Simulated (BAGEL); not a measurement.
# triplet B2Cl4 at 3 levels

Wanted: a comparison of 3 runs (UHF/STO-3G, ROHF/6-31G*, ROHF/cc-pVDZ) of triplet B2Cl4. 

Program for the calculation: BAGEL 1.2.2.

### 1 Starting point

The species is B2Cl4 (6 atoms), meant as a triplet with charge 0. SMILES of the parent species: `ClB(Cl)B(Cl)Cl`. The shape is that of a PBE0-D4/def2-TZVP optimisation. That shape belongs to the parent species and isn't relaxed for this state.

Bond lengths: Cl1–B2 1.741 Å, B2–Cl3 1.741 Å, B2–B4 1.684 Å, B4–Cl5 1.741 Å, B4–Cl6 1.741 Å. Angles: Cl1–B2–Cl3 119.8°, Cl1–B2–B4 120.1°, Cl3–B2–B4 120.1°, B2–B4–Cl5 120.1°, B2–B4–Cl6 120.1°, Cl5–B4–Cl6 119.8°.

### 2 A single-point energy at UHF/STO-3G (density fitting with cc-pvqz-jkfit) (run 1)

File job.json:

```json
{ "bagel": [

{
  "title": "molecule",
  "basis": "sto-3g",
  "df_basis": "cc-pvqz-jkfit",
  "angstrom": true,
  "geometry": [
    { "atom": "Cl", "xyz": [      -1.123640,      -1.972940,      -0.236680 ] },
    { "atom": "B", "xyz": [      -0.193100,      -0.677670,       0.461210 ] },
    { "atom": "Cl", "xyz": [       0.337080,      -0.788660,       2.115680 ] },
    { "atom": "B", "xyz": [       0.193010,       0.677780,      -0.461090 ] },
    { "atom": "Cl", "xyz": [       1.665160,       0.711950,      -1.389680 ] },
    { "atom": "Cl", "xyz": [      -0.878510,       2.049540,      -0.489430 ] }
  ]
},

{
  "title": "uhf",
  "nopen": 2
},

{
  "title": "print",
  "file": "orbitals.molden",
  "orbitals": true
}

]}
```

The run is started by

```bash
$ BAGEL_NUM_THREADS=1 BAGEL job.json > job.out
```

The program printed:

```text
* using 1 threads per process

  ===============================================================
  ===============================================================

  *** Geometry ***

  { "atom" : "Cl", "xyz" : [     -2.123372,     -3.728316,     -0.447260 ] },
  { "atom" : "B", "xyz" : [     -0.364906,     -1.280611,      0.871561 ] },
  { "atom" : "Cl", "xyz" : [      0.636989,     -1.490351,      3.998056 ] },
  { "atom" : "B", "xyz" : [      0.364736,      1.280819,     -0.871334 ] },
  { "atom" : "Cl", "xyz" : [      3.146696,      1.345391,     -2.626115 ] },
  { "atom" : "Cl", "xyz" : [     -1.660143,      3.873069,     -0.924889 ] },

  Number of auxiliary basis functions:      804

  Since a DF basis is specified, we compute 2- and 3-index integrals:
    o Being stored without compression. Storage requirement is 0.014 GB

  Number of basis functions:       46
  Number of electrons      :       78

    * METHOD: MOLECULE                             0.62

  *** Open-shell HF ***

  === Nuclear Repulsion ===
   424.8494089135

      * DIIS with orbital gradients will be used.

  === UHF iteration (sto-3g) ===
      0      -1866.85259901          0.02373315           0.26
      1      -1866.97629129          0.01085919           0.26
      2      -1866.99787594          0.00464756           0.23
      3      -1867.00238308          0.00071471           0.25
      4      -1867.00284007          0.00022235           0.25
      5      -1867.00292634          0.00006484           0.23
      6      -1867.00293456          0.00001702           0.25
      7      -1867.00293497          0.00000706           0.25
      8      -1867.00293511          0.00000781           0.23
      9      -1867.00293493          0.00000628           0.24
     10      -1867.00293478          0.00000222           0.24
     11      -1867.00293479          0.00000079           0.24
     12      -1867.00293479          0.00000030           0.24
     13      -1867.00293479          0.00000016           0.22
     14      -1867.00293479          0.00000007           0.23
     15      -1867.00293479          0.00000004           0.25
     16      -1867.00293479          0.00000003           0.26
     17      -1867.00293479          0.00000003           0.25
     18      -1867.00293479          0.00000003           0.24
     19      -1867.00293479          0.00000001           0.24
     20      -1867.00293479          0.00000000           0.24
    * SCF iteration converged.

    * S^2 (UHF) is 2.0156

    * Permanent dipole moment:
           (    0.000059,    -0.000097,    -0.000080) a.u.

    * METHOD: UHF                                  5.30

    * METHOD: PRINT                                0.01

  ===============================================================
```

Run time: 6.3 s. Hardware: 1 thread of Arm Neoverse V1, shared host; peak memory 0.12 GiB.

### 3 The energy at ROHF/6-31G(d) (density fitting with cc-pvqz-jkfit, spherical functions) (run 2)

File hf.json:

```json
{ "bagel" : [

{
  "title" : "molecule",
  "basis" : "6-31gs.json",
  "df_basis" : "cc-pvqz-jkfit",
  "angstrom" : true,
  "geometry" : [
    { "atom" : "Cl", "xyz" : [      -1.123640,      -1.972940,      -0.236680 ] },
    { "atom" : "B", "xyz" : [      -0.193100,      -0.677670,       0.461210 ] },
    { "atom" : "Cl", "xyz" : [       0.337080,      -0.788660,       2.115680 ] },
    { "atom" : "B", "xyz" : [       0.193010,       0.677780,      -0.461090 ] },
    { "atom" : "Cl", "xyz" : [       1.665160,       0.711950,      -1.389680 ] },
    { "atom" : "Cl", "xyz" : [      -0.878510,       2.049540,      -0.489430 ] }
  ]
},

{ "title" : "rohf", "nopen" : 2 },

{ "title" : "print", "file" : "orbitals.molden", "orbitals" : true }

]}
```

The basis set 6-31G* is read from a file made from the Basis Set Exchange's data (not shown).

The run is started by

```bash
$ BAGEL_NUM_THREADS=1 BAGEL hf.json > hf.out
```

The program printed:

```text
* using 1 threads per process

  ===============================================================
  ===============================================================

  *** Geometry ***

  { "atom" : "Cl", "xyz" : [     -2.123372,     -3.728316,     -0.447260 ] },
  { "atom" : "B", "xyz" : [     -0.364906,     -1.280611,      0.871561 ] },
  { "atom" : "Cl", "xyz" : [      0.636989,     -1.490351,      3.998056 ] },
  { "atom" : "B", "xyz" : [      0.364736,      1.280819,     -0.871334 ] },
  { "atom" : "Cl", "xyz" : [      3.146696,      1.345391,     -2.626115 ] },
  { "atom" : "Cl", "xyz" : [     -1.660143,      3.873069,     -0.924889 ] },

  Number of auxiliary basis functions:      804

  Since a DF basis is specified, we compute 2- and 3-index integrals:
    o Being stored without compression. Storage requirement is 0.064 GB

  Number of basis functions:      100
  Number of electrons      :       78

    * METHOD: MOLECULE                             0.82

  *** Open-shell HF ***

  === Nuclear Repulsion ===
   424.8494089135

      * DIIS with orbital gradients will be used.

  === ROHF iteration (6-31gs.json) ===
      0      -1887.17771846          0.01219769           0.55
      1      -1887.23220898          0.00677678           0.53
      2      -1887.24332955          0.00462372           0.54
      3      -1887.24928282          0.00127746           0.53
      4      -1887.25079825          0.00053891           0.54
      5      -1887.25135572          0.00018267           0.53
      6      -1887.25154229          0.00005582           0.57
      7      -1887.25158551          0.00001877           0.57
      8      -1887.25159894          0.00000416           0.57
      9      -1887.25160442          0.00000328           0.58
     10      -1887.25160496          0.00000329           0.55
     11      -1887.25160491          0.00000312           0.59
     12      -1887.25160466          0.00000240           0.59
     13      -1887.25160478          0.00000170           0.58
     14      -1887.25160492          0.00000108           0.59
     15      -1887.25160490          0.00000046           0.60
     16      -1887.25160491          0.00000027           0.62
     17      -1887.25160487          0.00000011           0.59
     18      -1887.25160483          0.00000006           0.58
     19      -1887.25160482          0.00000004           0.57
     20      -1887.25160482          0.00000002           0.56
     21      -1887.25160482          0.00000002           0.56
     22      -1887.25160482          0.00000002           0.55
     23      -1887.25160482          0.00000002           0.55
     24      -1887.25160482          0.00000001           0.56
     25      -1887.25160482          0.00000001           0.56
    * SCF iteration converged.

    * S^2 (ROHF) is 2.0000

    * Permanent dipole moment:
           (    0.000021,    -0.000026,    -0.000005) a.u.

    * METHOD: ROHF                                15.12

    * METHOD: PRINT                                0.03

  ===============================================================
```

Wall time 16 s (1 thread of Arm Neoverse V1, shared host); peak memory 0.25 GiB.

### 4 The energy at ROHF/cc-pVDZ (density fitting with cc-pvqz-jkfit) (run 3)

File calc.json:

```json
{ "bagel": [

{
  "title": "molecule",
  "basis": "cc-pvdz.json",
  "df_basis": "cc-pvqz-jkfit",
  "angstrom": "true",
  "geometry": [
    { "atom": "Cl", "xyz": [   -1.123640,   -1.972940,   -0.236680 ] },
    { "atom": "B", "xyz": [   -0.193100,   -0.677670,    0.461210 ] },
    { "atom": "Cl", "xyz": [    0.337080,   -0.788660,    2.115680 ] },
    { "atom": "B", "xyz": [    0.193010,    0.677780,   -0.461090 ] },
    { "atom": "Cl", "xyz": [    1.665160,    0.711950,   -1.389680 ] },
    { "atom": "Cl", "xyz": [   -0.878510,    2.049540,   -0.489430 ] }
  ]
},
{
  "title": "rohf",
  "nopen": 2
},
{
  "title": "print",
  "file": "orbitals.molden",
  "orbitals": "true"
}

]}
```

The basis set cc-pVDZ is read from a file made from the Basis Set Exchange's data (not shown).

The run is started by

```bash
$ BAGEL_NUM_THREADS=1 BAGEL calc.json > calc.out
```

The program printed:

```text
* using 1 threads per process

  ===============================================================
  ===============================================================

  *** Geometry ***

  { "atom" : "Cl", "xyz" : [     -2.123372,     -3.728316,     -0.447260 ] },
  { "atom" : "B", "xyz" : [     -0.364906,     -1.280611,      0.871561 ] },
  { "atom" : "Cl", "xyz" : [      0.636989,     -1.490351,      3.998056 ] },
  { "atom" : "B", "xyz" : [      0.364736,      1.280819,     -0.871334 ] },
  { "atom" : "Cl", "xyz" : [      3.146696,      1.345391,     -2.626115 ] },
  { "atom" : "Cl", "xyz" : [     -1.660143,      3.873069,     -0.924889 ] },

  Number of auxiliary basis functions:      804

  Since a DF basis is specified, we compute 2- and 3-index integrals:
    o Being stored without compression. Storage requirement is 0.064 GB

  Number of basis functions:      100
  Number of electrons      :       78

    * METHOD: MOLECULE                             0.77

  *** Open-shell HF ***

  === Nuclear Repulsion ===
   424.8494089135

      * DIIS with orbital gradients will be used.

  === ROHF iteration (cc-pvdz.json) ===
      0      -1887.27531181          0.00958511           0.59
      1      -1887.33619284          0.00520919           0.59
      2      -1887.34531534          0.00291790           0.59
      3      -1887.34862964          0.00138215           0.56
      4      -1887.34999913          0.00054276           0.57
      5      -1887.35052772          0.00022536           0.59
      6      -1887.35070822          0.00005010           0.57
      7      -1887.35078988          0.00001836           0.56
      8      -1887.35079848          0.00000423           0.57
      9      -1887.35080437          0.00000300           0.57
     10      -1887.35080513          0.00000314           0.56
     11      -1887.35080503          0.00000267           0.57
     12      -1887.35080508          0.00000188           0.60
     13      -1887.35080492          0.00000098           0.57
     14      -1887.35080499          0.00000051           0.57
     15      -1887.35080498          0.00000022           0.59
     16      -1887.35080498          0.00000008           0.58
     17      -1887.35080499          0.00000005           0.59
     18      -1887.35080498          0.00000002           0.60
     19      -1887.35080498          0.00000001           0.59
     20      -1887.35080498          0.00000000           0.61
    * SCF iteration converged.

    * S^2 (ROHF) is 2.0000

    * Permanent dipole moment:
           (    0.000006,    -0.000013,     0.000015) a.u.

    * METHOD: ROHF                                12.64

    * METHOD: PRINT                                0.03

  ===============================================================
```

Wall time 14 s (1 thread of Arm Neoverse V1, shared host); peak memory 0.24 GiB.

### 5 Overview of the runs

```tsv
run	level	energy (Eh)	dipole moment (D)	⟨S²⟩	wall time
1	UHF/STO-3G (density fitting with cc-pvqz-jkfit)	-1867.002935	0.00	2.016	6.3 s
2	ROHF/6-31G* (density fitting with cc-pvqz-jkfit, spherical functions)	-1887.251605	0.00	2.000	16 s
3	ROHF/cc-pVDZ (density fitting with cc-pvqz-jkfit)	-1887.350805	0.00	2.000	14 s
```

### 6 Outcome

```
            quantity           value
 run 3: total energy  -1887.35080 Eh
run 3: dipole moment          0.00 D
         run 3: ⟨S²⟩           2.000
```

In run 1 the basis is minimal, so the values are rough. All runs together took 36 s, the longest 16 s.
